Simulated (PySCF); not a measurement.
# C₂H₇BN₂: core binding energies at several levels of theory, part 3 of 4

PySCF 2.14.0. Atoms count from 0. The steps go on from the part before.

### 8 Core holes by ΔSCF: SCAN, X2C

What the job is given:

```
{"job": {"kind": "xps", "basis": "pcX-1"}, "charge": 0, "multiplicity": 1}
C      2.540207     0.378921     0.302206
C      1.130874     0.044505     0.330687
N      0.010870    -0.222926     0.351180
B     -1.687570    -0.581578     0.317035
N     -2.329821     0.090332    -0.800642
H      2.703766     1.258924    -0.336310
H      2.892412     0.605709     1.318702
H      3.120006    -0.465547    -0.097193
H     -1.612591    -1.802123     0.235399
H     -1.982763    -0.166105     1.431587
H     -2.221758    -0.249772    -1.746093
H     -2.524191     1.081630    -0.771518
```

With the program's defaults for keys left out, this is: delta-SCF UKS SCAN, pcX-1 on the ionised atom, pcseg-1 elsewhere, spin-free X2C.

Log:

```text
ground state, core basis on atom 0 (C), 115 functions
  cycle   1  E = -214.61469644  |g| = 6.04e-01
  cycle   2  E = -214.14654368  |g| = 1.43e+00
  cycle   3  E = -214.69845181  |g| = 2.17e-01
  cycle   4  E = -214.70967163  |g| = 1.04e-01
  cycle   5  E = -214.71071584  |g| = 7.64e-02
  cycle   6  E = -214.71208233  |g| = 1.07e-02
  cycle   7  E = -214.71210823  |g| = 2.35e-03
  cycle   8  E = -214.71210992  |g| = 8.35e-04
  cycle   9  E = -214.71211052  |g| = 1.56e-04
  E(ground) = -214.72221440 Eh
hole in C 1s of atom 0
  cycle   1  E = -203.39031611  |g| = 1.50e+00
  cycle   2  E = -195.38010761  |g| = 3.64e+00
  cycle   3  E = -203.35121831  |g| = 1.01e+00
  cycle   4  E = -203.63210795  |g| = 8.26e-01
  cycle   5  E = -203.45670021  |g| = 8.53e-01
  cycle   6  E = -203.93304231  |g| = 9.38e-02
  cycle   7  E = -203.93631595  |g| = 6.81e-02
  cycle   8  E = -203.93890840  |g| = 1.63e-02
  cycle   9  E = -203.93907905  |g| = 5.26e-03
  cycle  10  E = -203.93910390  |g| = 2.23e-03
  cycle  11  E = -203.93911241  |g| = 1.22e-03
  cycle  12  E = -203.93911736  |g| = 7.23e-04
  cycle  13  E = -203.93911830  |g| = 3.28e-04
  E(ion) = -203.94882284 Eh   <S^2> = 0.7692   hole on atom = 1.000   binding energy = 293.159 eV
ground state, core basis on atom 1 (C), 115 functions
  cycle   1  E = -214.71112943  |g| = 4.99e-02
  cycle   2  E = -214.71000074  |g| = 8.67e-02
  cycle   3  E = -214.71143677  |g| = 3.15e-02
  cycle   4  E = -214.71166636  |g| = 4.25e-03
  cycle   5  E = -214.71166994  |g| = 9.30e-04
  cycle   6  E = -214.71167123  |g| = 3.23e-04
  E(ground) = -214.72338226 Eh
hole in C 1s of atom 1
  cycle   1  E = -203.38403518  |g| = 1.50e+00
  cycle   2  E = -198.97673624  |g| = 2.73e+00
  cycle   3  E = -203.29860052  |g| = 1.09e+00
  cycle   4  E = -203.70385995  |g| = 7.32e-01
  cycle   5  E = -203.69327109  |g| = 6.68e-01
  cycle   6  E = -203.93422029  |g| = 1.76e-01
  cycle   7  E = -203.94185292  |g| = 1.35e-01
  cycle   8  E = -203.95169367  |g| = 3.65e-02
  cycle   9  E = -203.95263938  |g| = 8.46e-03
  cycle  10  E = -203.95273143  |g| = 7.67e-03
  cycle  11  E = -203.95279762  |g| = 2.17e-03
  cycle  12  E = -203.95280604  |g| = 2.28e-03
  cycle  13  E = -203.95281033  |g| = 7.51e-04
  cycle  14  E = -203.95281084  |g| = 1.02e-04
  E(ion) = -203.96346068 Eh   <S^2> = 0.9368   hole on atom = 1.000   binding energy = 292.792 eV
ground state, core basis on atom 2 (N), 115 functions
  cycle   1  E = -214.71409725  |g| = 7.45e-02
  cycle   2  E = -214.70585050  |g| = 2.08e-01
  cycle   3  E = -214.71514396  |g| = 1.07e-02
  cycle   4  E = -214.71516879  |g| = 4.28e-03
  cycle   5  E = -214.71517345  |g| = 5.08e-04
  cycle   6  E = -214.71517348  |g| = 2.01e-04
  E(ground) = -214.72366242 Eh
hole in N 1s of atom 2
  cycle   1  E = -199.07912685  |g| = 1.85e+00
  cycle   2  E = -195.03830755  |g| = 2.77e+00
  cycle   3  E = -198.88746392  |g| = 1.25e+00
  cycle   4  E = -199.68117611  |g| = 5.00e-01
  cycle   5  E = -199.76133832  |g| = 2.23e-01
  cycle   6  E = -199.78139998  |g| = 8.53e-02
  cycle   7  E = -199.78449710  |g| = 3.01e-02
  cycle   8  E = -199.78528049  |g| = 8.57e-03
  cycle   9  E = -199.78542646  |g| = 7.46e-03
  cycle  10  E = -199.78553711  |g| = 7.53e-03
  cycle  11  E = -199.78564015  |g| = 3.98e-03
  cycle  12  E = -199.78570481  |g| = 4.84e-03
  cycle  13  E = -199.78577790  |g| = 4.79e-03
  cycle  14  E = -199.78579959  |g| = 2.89e-03
  cycle  15  E = -199.78580666  |g| = 7.03e-04
  cycle  16  E = -199.78580634  |g| = 2.04e-04
  E(ion) = -199.79440972 Eh   <S^2> = 0.8607   hole on atom = 1.000   binding energy = 406.246 eV
ground state, core basis on atom 3 (B), 115 functions
  cycle   1  E = -214.71053305  |g| = 4.78e-02
  cycle   2  E = -214.70750492  |g| = 1.23e-01
  cycle   3  E = -214.71091965  |g| = 1.20e-02
  cycle   4  E = -214.71094804  |g| = 4.78e-03
  cycle   5  E = -214.71095487  |g| = 1.08e-03
  cycle   6  E = -214.71095526  |g| = 2.91e-04
  E(ground) = -214.72288690 Eh
hole in B 1s of atom 3
  cycle   1  E = -207.16033423  |g| = 1.17e+00
  cycle   2  E = -206.34406241  |g| = 1.65e+00
  cycle   3  E = -207.35015965  |g| = 6.78e-01
  cycle   4  E = -207.48709228  |g| = 4.08e-01
  cycle   5  E = -207.55225182  |g| = 1.53e-01
  cycle   6  E = -207.56250497  |g| = 3.14e-02
  cycle   7  E = -207.56296579  |g| = 9.69e-03
  cycle   8  E = -207.56300957  |g| = 4.54e-03
  cycle   9  E = -207.56302296  |g| = 1.11e-03
  cycle  10  E = -207.56302459  |g| = 5.55e-04
  cycle  11  E = -207.56302471  |g| = 3.04e-04
  E(ion) = -207.57676703 Eh   <S^2> = 0.7691   hole on atom = 1.000   binding energy = 194.456 eV
ground state, core basis on atom 4 (N), 115 functions
  cycle   1  E = -214.71204610  |g| = 3.33e-02
  cycle   2  E = -214.71172589  |g| = 4.87e-02
  cycle   3  E = -214.71221318  |g| = 6.18e-03
  cycle   4  E = -214.71220760  |g| = 7.86e-03
  cycle   5  E = -214.71222201  |g| = 1.38e-03
  cycle   6  E = -214.71222218  |g| = 1.04e-04
  E(ground) = -214.72019126 Eh
hole in N 1s of atom 4
  cycle   1  E = -199.20433041  |g| = 1.85e+00
  cycle   2  E = -198.79474467  |g| = 1.90e+00
  cycle   3  E = -199.84671050  |g| = 3.57e-01
  cycle   4  E = -199.83947105  |g| = 3.27e-01
  cycle   5  E = -199.88746003  |g| = 5.50e-02
  cycle   6  E = -199.88871111  |g| = 1.68e-02
  cycle   7  E = -199.88887493  |g| = 3.21e-03
  cycle   8  E = -199.88888069  |g| = 1.09e-03
  cycle   9  E = -199.88888127  |g| = 6.19e-04
  cycle  10  E = -199.88888141  |g| = 1.61e-04
  E(ion) = -199.89736488 Eh   <S^2> = 0.7634   hole on atom = 1.000   binding energy = 403.350 eV
```

It took 41 s on 1 thread of Arm Neoverse N1, shared host; peak memory 0.5 GiB.

The holes in one table. −ε is the ground-state orbital energy:

```
     hole  stands for                       environment          ΔSCF (eV)  −ε (eV)   ⟨S²⟩
C1s on C0          C0      methyl carbon α to a nitrile             293.16    275.7  0.769
C1s on C1          C1             nitrilium-type carbon  292.79 (doubtful)    275.8  0.937
N1s on N2          N2  donor nitrogen of a Lewis adduct  406.25 (doubtful)    387.3  0.861
B1s on B3          B3          boron bonded to 2 N, 2 H             194.46    178.5  0.769
N1s on N4          N4         nitrogen bonded to B, 2 H             403.35    383.8  0.763
```

Doubtful: the ion did not converge, its hole moved, or its ⟨S²⟩ is well above 0.75.

### 9 X-ray photoelectron lines: SCAN, X2C

Same as in step 8 but for these lines:

```diff
@@ -1,2 +1,2 @@
-{"job": {"kind": "xps", "basis": "pcX-1"}, "charge": 0, "multiplicity": 1}
+{"job": {"kind": "xps", "basis": "def2-TZVP"}, "charge": 0, "multiplicity": 1}
 C      2.540207     0.378921     0.302206
```

Method: delta-SCF UKS SCAN, def2-TZVP on the ionised atom, pcseg-1 elsewhere, spin-free X2C.

Log:

```text
ground state, core basis on atom 0 (C), 122 functions
  cycle   1  E = -214.63293316  |g| = 6.04e-01
  cycle   2  E = -214.15243346  |g| = 1.44e+00
  cycle   3  E = -214.71574178  |g| = 2.26e-01
  cycle   4  E = -214.72809563  |g| = 1.05e-01
  cycle   5  E = -214.72908792  |g| = 7.99e-02
  cycle   6  E = -214.73057308  |g| = 1.15e-02
  cycle   7  E = -214.73060295  |g| = 2.46e-03
  cycle   8  E = -214.73060294  |g| = 8.86e-04
  cycle   9  E = -214.73060406  |g| = 1.67e-04
  E(ground) = -214.74123955 Eh
hole in C 1s of atom 0
  cycle   1  E = -203.40843082  |g| = 1.46e+00
  cycle   2  E = -194.55336495  |g| = 3.66e+00
  cycle   3  E = -203.35934915  |g| = 9.99e-01
  cycle   4  E = -203.64762270  |g| = 8.14e-01
  cycle   5  E = -203.30712073  |g| = 9.56e-01
  cycle   6  E = -203.93814283  |g| = 9.69e-02
  cycle   7  E = -203.94185706  |g| = 6.88e-02
  cycle   8  E = -203.94450281  |g| = 1.71e-02
  cycle   9  E = -203.94469119  |g| = 5.81e-03
  cycle  10  E = -203.94471989  |g| = 2.58e-03
  cycle  11  E = -203.94473026  |g| = 1.40e-03
  cycle  12  E = -203.94473703  |g| = 7.91e-04
  cycle  13  E = -203.94473786  |g| = 3.78e-04
  E(ion) = -203.95449861 Eh   <S^2> = 0.7686   hole on atom = 1.000   binding energy = 293.522 eV
ground state, core basis on atom 1 (C), 122 functions
  cycle   1  E = -214.73458685  |g| = 2.29e-02
  cycle   2  E = -214.73430705  |g| = 4.26e-02
  cycle   3  E = -214.73466523  |g| = 1.40e-02
  cycle   4  E = -214.73471061  |g| = 2.86e-03
  cycle   5  E = -214.73471238  |g| = 2.86e-04
  E(ground) = -214.74718995 Eh
hole in C 1s of atom 1
  cycle   1  E = -203.40769532  |g| = 1.47e+00
  cycle   2  E = -199.01071121  |g| = 2.58e+00
  cycle   3  E = -203.28476798  |g| = 1.10e+00
  cycle   4  E = -203.70234472  |g| = 7.24e-01
  cycle   5  E = -203.84187729  |g| = 4.84e-01
  cycle   6  E = -203.94593700  |g| = 1.60e-01
  cycle   7  E = -203.95828876  |g| = 7.34e-02
  cycle   8  E = -203.96117778  |g| = 2.57e-02
  cycle   9  E = -203.96157522  |g| = 1.61e-02
  cycle  10  E = -203.96181275  |g| = 4.73e-03
  cycle  11  E = -203.96186365  |g| = 6.93e-03
  cycle  12  E = -203.96190014  |g| = 1.76e-03
  cycle  13  E = -203.96190188  |g| = 6.42e-04
  cycle  14  E = -203.96190240  |g| = 2.57e-04
  E(ion) = -203.97278966 Eh   <S^2> = 0.9204   hole on atom = 1.000   binding energy = 293.186 eV
ground state, core basis on atom 2 (N), 122 functions
  cycle   1  E = -214.74450559  |g| = 2.94e-02
  cycle   2  E = -214.74357251  |g| = 7.16e-02
  cycle   3  E = -214.74465835  |g| = 1.11e-02
  cycle   4  E = -214.74468619  |g| = 2.75e-03
  cycle   5  E = -214.74468922  |g| = 8.99e-04
  cycle   6  E = -214.74468888  |g| = 2.36e-04
  E(ground) = -214.75375203 Eh
hole in N 1s of atom 2
  cycle   1  E = -199.10834581  |g| = 1.80e+00
  cycle   2  E = -195.19430792  |g| = 2.61e+00
  cycle   3  E = -198.88396590  |g| = 1.26e+00
  cycle   4  E = -199.68138244  |g| = 5.11e-01
  cycle   5  E = -199.77729382  |g| = 2.21e-01
  cycle   6  E = -199.77941223  |g| = 1.54e-01
  cycle   7  E = -199.79747922  |g| = 2.63e-02
  cycle   8  E = -199.79798332  |g| = 1.50e-02
  cycle   9  E = -199.79817659  |g| = 1.06e-02
  cycle  10  E = -199.79835743  |g| = 4.98e-03
  cycle  11  E = -199.79848146  |g| = 4.57e-03
  cycle  12  E = -199.79855110  |g| = 3.86e-03
  cycle  13  E = -199.79862392  |g| = 3.78e-03
  cycle  14  E = -199.79864363  |g| = 3.00e-03
  cycle  15  E = -199.79864940  |g| = 9.30e-04
  cycle  16  E = -199.79865019  |g| = 2.62e-04
  E(ion) = -199.80746949 Eh   <S^2> = 0.8561   hole on atom = 1.000   binding energy = 406.709 eV
ground state, core basis on atom 3 (B), 122 functions
  cycle   1  E = -214.72490908  |g| = 2.77e-02
  cycle   2  E = -214.72480231  |g| = 3.07e-02
  cycle   3  E = -214.72493861  |g| = 2.09e-02
  cycle   4  E = -214.72503445  |g| = 4.18e-03
  cycle   5  E = -214.72503985  |g| = 6.17e-04
  cycle   6  E = -214.72503993  |g| = 2.20e-04
  E(ground) = -214.73681820 Eh
hole in B 1s of atom 3
  cycle   1  E = -207.17053756  |g| = 1.15e+00
  cycle   2  E = -206.43192525  |g| = 1.52e+00
  cycle   3  E = -207.33383750  |g| = 7.01e-01
  cycle   4  E = -207.49115169  |g| = 3.94e-01
  cycle   5  E = -207.55439284  |g| = 1.37e-01
  cycle   6  E = -207.56247925  |g| = 3.29e-02
  cycle   7  E = -207.56300346  |g| = 9.00e-03
  cycle   8  E = -207.56304332  |g| = 4.05e-03
  cycle   9  E = -207.56305569  |g| = 1.05e-03
  cycle  10  E = -207.56305581  |g| = 5.62e-04
  cycle  11  E = -207.56305697  |g| = 3.02e-04
  E(ion) = -207.57723040 Eh   <S^2> = 0.7661   hole on atom = 1.000   binding energy = 194.822 eV
ground state, core basis on atom 4 (N), 122 functions
  cycle   1  E = -214.74236792  |g| = 1.53e-02
  cycle   2  E = -214.74233750  |g| = 1.66e-02
  cycle   3  E = -214.74238777  |g| = 6.97e-03
  cycle   4  E = -214.74239350  |g| = 4.96e-03
  cycle   5  E = -214.74239941  |g| = 6.33e-04
  cycle   6  E = -214.74239928  |g| = 1.07e-04
  E(ground) = -214.75099178 Eh
hole in N 1s of atom 4
  cycle   1  E = -199.22906234  |g| = 1.80e+00
  cycle   2  E = -198.84649164  |g| = 1.73e+00
  cycle   3  E = -199.84222933  |g| = 4.00e-01
  cycle   4  E = -199.84802054  |g| = 3.37e-01
  cycle   5  E = -199.89948990  |g| = 4.62e-02
  cycle   6  E = -199.90039859  |g| = 1.44e-02
  cycle   7  E = -199.90052124  |g| = 3.19e-03
  cycle   8  E = -199.90052726  |g| = 1.14e-03
  cycle   9  E = -199.90052897  |g| = 5.86e-04
  cycle  10  E = -199.90052823  |g| = 1.90e-04
  E(ion) = -199.90899819 Eh   <S^2> = 0.7629   hole on atom = 1.000   binding energy = 403.871 eV
```

Run time: 47 s. Hardware: 1 thread of Arm Neoverse N1, shared host; peak memory 0.5 GiB.

Binding energies by hole, beside the orbital energy of the ground state; the difference holds orbital relaxation and, for a density functional, its self-interaction error:

```
     hole  stands for                       environment          ΔSCF (eV)  −ε (eV)   ⟨S²⟩
C1s on C0          C0      methyl carbon α to a nitrile             293.52    275.7  0.769
C1s on C1          C1             nitrilium-type carbon  293.19 (doubtful)    275.8  0.920
N1s on N2          N2  donor nitrogen of a Lewis adduct  406.71 (doubtful)    387.3  0.856
B1s on B3          B3          boron bonded to 2 N, 2 H             194.82    178.6  0.766
N1s on N4          N4         nitrogen bonded to B, 2 H             403.87    384.0  0.763
```

Doubtful: the ion did not converge, its hole moved, or its ⟨S²⟩ is well above 0.75.

[end of part 3 of 4]
